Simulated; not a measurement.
# Ba2C3: one candidate structure, part 3 of 4

Aim: relax Ba2C3 from this start, A-type sesquioxide type (P-3m1, No. 164), and see where it ends.

DFT PBE, scalar-relativistic, plane waves, PAW. The steps go on from the part before.

**4. The relaxation (candidate A)**

File input.yaml:

```yaml
crystal:
  lattice:
    - [4.7814995595, 0.0, 0.0]
    - [-2.3907497798, 4.1409000868, 0.0]
    - [0.0, 0.0, 6.1324661831]
  atoms:
    - { symbol: Ba, position: [0.3333333333, 0.6666666667, 0.2395081029] }
    - { symbol: Ba, position: [0.6666666667, 0.3333333333, 0.7604918971] }
    - { symbol: C, position: [0.0, 0.0, 0.0], spin: 1.58 }
    - { symbol: C, position: [0.3333333333, 0.6666666667, 0.7698332838], spin: -1.51 }
    - { symbol: C, position: [0.6666666667, 0.3333333333, 0.2301667162], spin: -1.51 }
basis:
  ecutwfc: 420
kpoints:
  mp_grid: { grid: [12, 12, 6] }
hamiltonian:
  xc: pbe
scf:
  occupations: { method: gaussian, width: 0.1 }
output:
  forces: true
  stress: true
  eigenvalues: true
  populations: true
magnetization:
  spin_polarized: true
relax:
  adjacent_minimum: "off"
  f_tol: 0.01
  max_steps: 80
  cell: { stress_tol: 0.05 }
```

The run is started by

```sh
> dft run input.yaml --threads 1 --pin off --max-ram 2560MiB --backend cpu --events-out ev --progress --plain --runs-dir out
```

Standard output:

```text
Warning: RAYON_NUM_THREADS=1 ignored (pool sized by the plan → 1); use --threads N
Engine: dft, aarch64-unknown-linux-gnu
Pseudopotentials: kind: paw
Pseudopotential: Ba, paw, valence charge 10, recommended cutoff 420 eV (normal), Ba.paw
Pseudopotential: C, paw, valence charge 4, recommended cutoff 420 eV (normal), C.paw
Functional definition: PBE
  parameter kappa = 0.804
  parameter beta = 0.06672455060314922
  exchange = pbe_x(kappa = kappa, mu = beta*pi^2/3)
  correlation = pbe_c(beta = beta)
Crystal: 5 atoms, lattice volume = 121.421 Å³
Basis set: ecut = 420 eV, 2331 PW (Γ), exchange–correlation on 64×64×90 points (8 copies of the dense FFT grid, shifted against one another)
Bands: 24, of which v1, the nominal top of the filled ones, is band 16 counted from 1 (15 counted from 0)
Symmetry: 12 space group operations
Space group: P-3m1 (ITA 164), of the structure as read, at distance tolerance 5.0e-5 Å
Magnetic group: BNS 164.85 (UNI 1315), of the structure as read, at distance tolerance 5.0e-5 Å
k-points: 100 of 864
Non-local potential: Ba, projectors of the file, l = 0: 3, l = 1: 2, l = 2: 2, l = 3: 2
Non-local potential: C, projectors of the file, l = 0: 2, l = 1: 2, l = 2: 1
PAW form: soft (Blöchl's): semilocal exchange-correlation on the pseudo side does not see the compensation charge
PAW one-centre angular grid: Ba, 194 points (default); XC on 64 Gauss nodes
PAW one-centre angular grid: C, 110 points (default); XC on 64 Gauss nodes
Initial density: superposition of atomic densities (chi_scale 0.1, normalization cell, long waves kept (reshape's long-wave potential 0.03 eV rms))
Starting moments: Σ|m| = 4.6 μB on 3 of 5 sites
Initial wavefunctions: pseudopotential atomic-orbital guess
Functional: x = pbe(κ = 0.804, μ = 0.2195149727645171), c = pbe(β = 0.06672455060314922)
SCF iter   1: F=—  HF=-12642.535743 eV  |F-HF|=—  |Δ(HF+E_count)|=         —  Δρ=3.53e-2 (↑3.53e-2 ↓1.97e-2)  dr2=8.14e0  dr2_m=1.64e-1  M=-2.000 μB ∫|m|=4.092 μB  β_m=0.30  ethr=3.10e-3  ⟨swp⟩=8.1  Hψ=28268  notcnv=0
preconditioner: auto → Kerker (q_TF=auto, 2.185 Å⁻¹)  [metal: Δε(μ)=0.004 eV  Ē_g=10.369 eV  σ=0.100 eV  W_gap=0.03  n_scr=22 (ndim 8)  ℏωp=17.8 eV  f_vac=0.000  D(μ)=3.15/eV (n_scr^D=22)]
spin=Collinear: Kerker preconditioning applied to the charge; magnetization (m = ρ↑ − ρ↓) channel mixes plain (no charge-response kernel on spin).
SCF iter   2: F=—  HF=-12641.664800 eV  |F-HF|=—  |Δ(HF+E_count)|=   8.71e-1  Δρ=1.02e-2 (↑9.02e-3 ↓1.02e-2)  dr2=8.09e-1  dr2_m=2.40e-2  M=-1.998 μB ∫|m|=4.693 μB  β_m=0.30  ethr=3.10e-3  ⟨swp⟩=3.0  Hψ=9554  notcnv=0  defer=491
SCF iter   3: F=—  HF=-12641.604671 eV  |F-HF|=—  |Δ(HF+E_count)|=   6.01e-2  Δρ=7.53e-3 (↑7.17e-3 ↓7.53e-3)  dr2=4.72e-1  dr2_m=1.59e-2  M=-2.000 μB ∫|m|=4.799 μB  β_m=1.00  ethr=2.53e-3  ⟨swp⟩=2.0  Hψ=6976  notcnv=0  defer=495
SCF iter   4: F=—  HF=-12641.538094 eV  |F-HF|=—  |Δ(HF+E_count)|=   6.66e-2  Δρ=5.12e-3 (↑3.02e-3 ↓5.12e-3)  dr2=1.46e-1  dr2_m=6.97e-3  M=-2.000 μB ∫|m|=5.000 μB  β_m=1.00  ethr=1.48e-3  ⟨swp⟩=3.9  Hψ=8997  notcnv=0  defer=495
SCF iter   5: F=—  HF=-12641.538113 eV  |F-HF|=—  |Δ(HF+E_count)|=   1.88e-5  Δρ=3.83e-3 (↑3.83e-3 ↓1.85e-3)  dr2=9.30e-2  dr2_m=2.33e-3  M=-2.000 μB ∫|m|=5.100 μB  β_m=1.00  ethr=4.56e-4  ⟨swp⟩=2.5  Hψ=7823  notcnv=0  defer=496
SCF iter   6: F=—  HF=-12641.541594 eV  |F-HF|=—  |Δ(HF+E_count)|=   3.48e-3  Δρ=1.37e-3 (↑1.37e-3 ↓1.32e-3)  dr2=1.10e-2  dr2_m=2.79e-4  M=-2.000 μB ∫|m|=5.108 μB  β_m=1.00  ethr=2.91e-4  ⟨swp⟩=2.0  Hψ=6976  notcnv=0  defer=496
SCF iter   7: F=—  HF=-12641.551666 eV  |F-HF|=—  |Δ(HF+E_count)|=   1.01e-2  Δρ=1.32e-3 (↑7.51e-4 ↓1.32e-3)  dr2=9.31e-3  dr2_m=2.05e-4  M=-2.000 μB ∫|m|=5.132 μB  β_m=0.30  ethr=3.44e-5  ⟨swp⟩=2.4  Hψ=7352  notcnv=0  defer=496
Mixer restart at iter 7: flushing history
spin-set hold released at iteration 7 (site moments contracting): the magnetisation degrees of freedom join the quasi-Newton model from the next iteration; the mixer history was flushed
SCF iter   8: F=—  HF=-12641.552842 eV  |F-HF|=—  |Δ(HF+E_count)|=   1.18e-3  Δρ=5.37e-4 (↑4.46e-4 ↓5.37e-4)  dr2=1.07e-3  dr2_m=1.32e-4  M=-2.000 μB ∫|m|=5.143 μB  β_m=0.39  ethr=2.91e-5  ⟨swp⟩=1.0  Hψ=4909  notcnv=0  defer=495
SCF iter   9: F=—  HF=-12641.554582 eV  |F-HF|=—  |Δ(HF+E_count)|=   1.74e-3  Δρ=3.64e-4 (↑3.64e-4 ↓3.26e-4)  dr2=5.60e-4  dr2_m=7.88e-5  M=-2.000 μB ∫|m|=5.153 μB  β_m=0.70  ethr=3.35e-6  ⟨swp⟩=1.7  Hψ=4988  notcnv=0  defer=495
SCF iter  10: F=—  HF=-12641.555726 eV  |F-HF|=—  |Δ(HF+E_count)|=   1.14e-3  Δρ=1.43e-4 (↑1.43e-4 ↓1.27e-4)  dr2=1.54e-4  dr2_m=1.14e-5  M=-2.000 μB ∫|m|=5.171 μB  β_m=0.85  ethr=1.75e-6  ⟨swp⟩=2.0  Hψ=5930  notcnv=0  defer=495
SCF iter  11: F=—  HF=-12641.555940 eV  |F-HF|=—  |Δ(HF+E_count)|=   2.15e-4  Δρ=5.52e-5 (↑3.93e-5 ↓5.52e-5)  dr2=8.10e-6  dr2_m=1.71e-6  M=-2.000 μB ∫|m|=5.183 μB  β_m=0.92  ethr=4.81e-7  ⟨swp⟩=2.0  Hψ=7135  notcnv=0  defer=495
SCF iter  12: F=—  HF=-12641.555940 eV  |F-HF|=—  |Δ(HF+E_count)|=   6.73e-7  Δρ=3.16e-5 (↑3.16e-5 ↓2.81e-5)  dr2=1.42e-6  dr2_m=8.78e-7  M=-2.000 μB ∫|m|=5.182 μB  β_m=0.96  ethr=2.53e-8  ⟨swp⟩=2.8  Hψ=7482  notcnv=0  defer=496
SCF iter  13: F=—  HF=-12641.555942 eV  |F-HF|=—  |Δ(HF+E_count)|=   2.84e-6  Δρ=8.80e-6 (↑8.80e-6 ↓6.16e-6)  dr2=2.05e-7  dr2_m=4.07e-8  M=-2.000 μB ∫|m|=5.179 μB  β_m=0.98  ethr=4.43e-9  ⟨swp⟩=2.0  Hψ=7188  notcnv=0  defer=496
iter 14 did not close the SCF: its close was put off until two iterations running show no level that it waits for move by more than its bar (scf_convergence_deferred on its scf_iter line)
SCF iter  14: F=-12641.555943 eV  HF=-12641.555943 eV  |F-HF|=4.07e-8  |Δ(HF+E_count)|=   1.28e-7  Δρ=4.17e-6 (↑4.17e-6 ↓1.80e-6)  dr2=7.42e-8  dr2_m=5.19e-9  M=-2.000 μB ∫|m|=5.179 μB  β_m=0.98  ethr=3.13e-10  ⟨swp⟩=11.2  Hψ=27539  notcnv=0
iter 15 did not close the SCF: its close was put off until two iterations running show no level that it waits for move by more than its bar (scf_convergence_deferred on its scf_iter line)
SCF iter  15: F=-12641.555943 eV  HF=-12641.555943 eV  |F-HF|=1.85e-9  |Δ(HF+E_count)|=   5.32e-9  Δρ=8.92e-7 (↑7.97e-7 ↓8.92e-7)  dr2=7.04e-9  dr2_m=2.59e-10  M=-2.000 μB ∫|m|=5.179 μB  β_m=0.99  ethr=2.32e-10  ⟨swp⟩=2.1  Hψ=14373  notcnv=0
SCF iter  16: F=-12641.555943 eV  HF=-12641.555943 eV  |F-HF|=2.04e-10  |Δ(HF+E_count)|=   1.97e-9  Δρ=2.38e-7 (↑2.38e-7 ↓1.71e-7)  dr2=3.01e-10  dr2_m=1.00e-11  M=-2.000 μB ∫|m|=5.179 μB  ethr=2.20e-11  ⟨swp⟩=1.7  Hψ=13126  notcnv=0
SCF 1 converged in 16 iterations: F = -12641.555943 eV  dr2 = 3.01e-10
relax step   1: F+E_penalty+E_count = -12641.55594262 eV  Δ(F+E_penalty+E_count) = +0.000e0 eV  max|allowed force component| = 2.558e-2 eV/Å  Δτ_max = 0.0000 Å  P = -0.103 GPa  Ω = 121.421 Å³  (16 SCF iters, dr2 threshold 1.00e-7 eV, accepted)
[... 15 lines left out ...]
relax step   2: F+E_penalty+E_count = -12641.55385198 eV  Δ(F+E_penalty+E_count) = +2.091e-3 eV  max|allowed force component| = 1.726e-1 eV/Å  Δτ_max = 0.0453 Å  P = -0.165 GPa  Ω = 120.168 Å³  energy of the carried Pulay correction = +8.752e-4 eV  (7 SCF iters, dr2 threshold 3.56e-7 eV, rejected (line search))
[... 20 lines left out ...]
relax step   3: F+E_penalty+E_count = -12641.55786509 eV  Δ(F+E_penalty+E_count) = -1.922e-3 eV  max|allowed force component| = 1.770e-2 eV/Å  Δτ_max = 0.0132 Å  P = -0.056 GPa  Ω = 120.816 Å³  energy of the carried Pulay correction = +4.214e-4 eV  (13 SCF iters, accepted)
[... 13 lines left out ...]
relax step   4: F+E_penalty+E_count = -12641.55797878 eV  Δ(F+E_penalty+E_count) = -1.137e-4 eV  max|allowed force component| = 3.254e-3 eV/Å  Δτ_max = 0.0091 Å  P = -0.105 GPa  Ω = 120.880 Å³  energy of the carried Pulay correction = +3.769e-4 eV  (7 SCF iters, dr2 threshold 9.86e-8 eV, accepted)
[... 11 lines left out ...]
relax step   5: F+E_penalty+E_count = -12641.55837498 eV  Δ(F+E_penalty+E_count) = -3.962e-4 eV  max|allowed force component| = 5.693e-3 eV/Å  Δτ_max = 0.0020 Å  P = -0.020 GPa  Ω = 120.590 Å³  energy of the carried Pulay correction = +5.795e-4 eV  (6 SCF iters, dr2 threshold 6.24e-8 eV, accepted)
[... 13 lines left out ...]
relax step   6: F+E_penalty+E_count = -12641.55781016 eV  Δ(F+E_penalty+E_count) = +5.648e-4 eV  max|allowed force component| = 5.701e-3 eV/Å  Δτ_max = 0.0000 Å  P = -0.026 GPa  Ω = 120.590 Å³  stress off target by 3.53e-2 GPa  SCF on the basis re-selected at this cell (its energy is not comparable with the rows above)  (7 SCF iters)
basis re-selected at this cell: Δ(F+E_penalty+E_count) = +5.648e-4 eV, ΔP = -0.007 GPa vs the last step (what re-selecting the basis moved, of the pressure what is left beyond the Pulay correction that the steps carried, after the strain that the cell walked since its last selection, with what the two solves' SCF thresholds leave and, on support functions, any second-order correction that the steps lacked; it is no measure of the basis error at this ecutwfc). This SCF's stress stands 3.53e-2 GPa from its target on what of the cell is left free (relax.cell.stress_tol is 5.00e-2 GPa) and its largest allowed force component is 5.70e-3 eV/Å (relax.f_tol is 1.00e-2 eV/Å): within both
SCF converged after 7 iterations
Magnetization: -2.0000 μB (15.0000 up, 17.0000 down)
Absolute magnetization: 5.1468 μB (∫|ρ↑−ρ↓|, with the PAW one-centre terms)
Spin contamination: 1.1872 ħ² per cell (⟨S²⟩ above its minimum at these occupations)
Per-site moments (μB) at R_I (Å): [(-0.08633539457816154, 1.1402767362139563), (-0.0863353945781616, 1.1402767362139563), (1.413982263132366, 1.275396732375278), (-1.368903729615841, 1.1402767362139563), (-1.368903729615841, 1.1402767362139563)]
Free energy (F): -12641.557810 eV
Harris-Foulkes:  -12641.557810 eV  (|F-HF|=1.82e-12)
Internal energy: -12641.541667 eV  (E = F + TS)
E sigma→0 (E₀):  -12641.549739 eV
Entropy (-TS):   -0.016143 eV (-3.229 meV/atom)
Fermi energy:    6.890293 eV
--- Per-component energies (eV) ---
  E_band       = -96.461027
  E_kinetic    = 577.367309
  E_local      = -890.892177  (includes V_loc(G=0)·N_el)
  E_nonlocal   = 199.269861
  E_hartree    = 272.941261
  E_xc         = -474.172341
  E_vxc        = -441.448530  (∫ρ·V_xc dr)
  E_paw        = -10745.432902  (= ΣΔE_a)
  E_vpaw       = -86.639947  (= ΣTr[D̂ρ^β])
  E_aug_tail   = 0.000006  (compensation charges beyond the density's cutoff)
  E_ewald      = -1580.622685
  E_smearing   = -0.016143  (= −TS)
  E_closure    = 0.000000  (closes the sum)
  Σ components = -12641.557810   (vs F -12641.557810, Δ=0.00e0)
--- Forces (eV/Å), atoms counted from 1 ---
  atom   1  Ba     0.00000000    -0.00000000    -0.00144386
  atom   2  Ba    -0.00000000     0.00000000     0.00144386
  atom   3  C     -0.00000000     0.00000000     0.00000000
  atom   4  C      0.00000000    -0.00000000     0.00570085
  atom   5  C     -0.00000000     0.00000000    -0.00570085
  max |Σ_I F_I| component: 3.70e-17 eV/Å
--- Stress (GPa, compression-positive) ---
       -0.035254      -0.000000       0.000000
       -0.000000      -0.035254       0.000000
        0.000000       0.000000      -0.008980
  P = ⅓ Tr σ = -0.0265 GPa (-0.265 kbar)
--- Band table (eV; the first three rows and the last of 200) ---
  k-point 0 ↑: bands = ["-19.8854", "-19.7456", "-5.8209", "-5.2073", "-5.2073", "-4.9636", "-4.9636", "-4.7623", "-2.7457", "-0.8162", "-0.2987", "4.6669", "4.6669", "5.6338", "6.8063", "6.8063", "7.6633", "7.9059", "7.9981", "7.9981", "10.1894", "10.1894", "10.6369", "11.6521"]
  k-point 1 ↑: bands = ["-19.8766", "-19.7546", "-5.7882", "-5.1914", "-5.1914", "-4.9796", "-4.9796", "-4.8715", "-2.6792", "-0.7426", "-0.2392", "4.6476", "4.6476", "5.6124", "6.7150", "6.7150", "7.2977", "7.5188", "8.0758", "8.0758", "10.4416", "10.4416", "10.9928", "12.1846"]
  k-point 2 ↑: bands = ["-19.8532", "-19.7784", "-5.6952", "-5.1485", "-5.1485", "-5.1015", "-5.0228", "-5.0228", "-2.5647", "-0.5851", "-0.1157", "4.6112", "4.6112", "5.5790", "6.5590", "6.5590", "6.6100", "6.9995", "8.2102", "8.2102", "11.1229", "11.1229", "11.4909", "12.9594"]
  k-point 99 ↓: bands = ["-19.8686", "-19.8686", "-6.2953", "-6.2953", "-5.6047", "-5.3805", "-4.9212", "-4.9212", "-1.3397", "-1.3397", "-0.4513", "4.3978", "4.3978", "5.2714", "5.2714", "5.9634", "6.4916", "7.4787", "8.3087", "8.3087", "9.5202", "11.0028", "12.6004", "12.6004"]
--- Relaxed structure (5 steps of the walk, 4 accepted, 1 SCFs on fresh bases) ---
  F+E_penalty+E_count = -12641.55781016 eV   max|allowed force component| = 5.701e-3 eV/Å   (the final SCF, on the basis selected at the relaxed cell)
  cell:  # Å, volume = 120.5898 Å³
    - [4.785706911510098, 2.8892861612268094e-11, -2.3635464420511128e-18]
    - [-2.392853455780071, 4.144543760420066, 2.3635464420428764e-18]
    - [-3.0313437129073766e-18, 1.7501471086167506e-18, 6.079778313191247]
  atoms:
    - { symbol: Ba, position: [0.3333333333333332, 0.6666666666666666, 0.24205058273917443] }
    - { symbol: Ba, position: [0.6666666666666665, 0.33333333333333337, 0.7579494172608254] }
    - { symbol: C, position: [-1.9155849600463301e-34, 1.6937368045470446e-34, -2.8287534316249475e-20] }
    - { symbol: C, position: [0.3333333333333332, 0.6666666666666666, 0.7717738332030719] }
    - { symbol: C, position: [0.6666666666666665, 0.33333333333333337, 0.22822616679692803] }
--- Löwdin populations: 5 sites ---
  site symbol       q [e]    m [muB]
     0     Ba      8.2733    -0.0448
     1     Ba      8.2733    -0.0448
     2      C      4.7013     1.7035
     3      C      5.0614    -1.7716
     4      C      5.0614    -1.7716
  spilling = 0.019663 (of n_electrons = 32.000000)
```

Run time: 4.7 min. Hardware: 1 thread of Arm Neoverse V1, shared host; peak memory 0.7 GiB.

The steps of the relaxation:

| step | energy from step 1 (eV/cell) | largest force component (eV/Å) | pressure (GPa) | volume (Å³) |
| --- | --- | --- | --- | --- |
| 1 | 0.0000 | 0.0256 | -0.10 | 121.42 |
| 2 | 0.0021 | 0.1726 | -0.16 | 120.17 |
| 3 | -0.0019 | 0.0177 | -0.06 | 120.82 |
| 4 | -0.0020 | 0.0033 | -0.11 | 120.88 |
| 5 | -0.0024 | 0.0057 | -0.02 | 120.59 |
| 6 | -0.0019 | 0.0057 | -0.03 | 120.59 |

Step 1 is the start. Step 6 repeats the geometry before it on a plane-wave basis chosen anew for that cell, so its energy need not be comparable with the rows above. Step 2 was tried and not accepted.

|  | before | after | change |
| --- | --- | --- | --- |
| a (Å) | 4.781 | 4.786 | +0.1 % |
| b (Å) | 4.781 | 4.786 | +0.1 % |
| c (Å) | 6.132 | 6.080 | -0.9 % |
| volume (Å³/atom) | 24.28 | 24.12 | -0.7 % |
| shortest distance (Å) | 2.761 | 2.764 | +0.1 % |
| space group (0.01 Å) | P-3m1 | P-3m1 | same |

Forces and stress were held to the start's 12 operations: a distortion of lower symmetry was not tested.

Per atom:

```tsv
atom	moment in the atom's sphere (μB)	Löwdin electrons
Ba1	-0.09	8.27
Ba2	-0.09	8.27
C3	1.41	4.70
C4	-1.37	5.06
C5	-1.37	5.06
```

The Löwdin counts miss 0.63 of the 32 electrons, which the atomic orbitals do not span, so they are no charges.

[end of part 3 of 4]
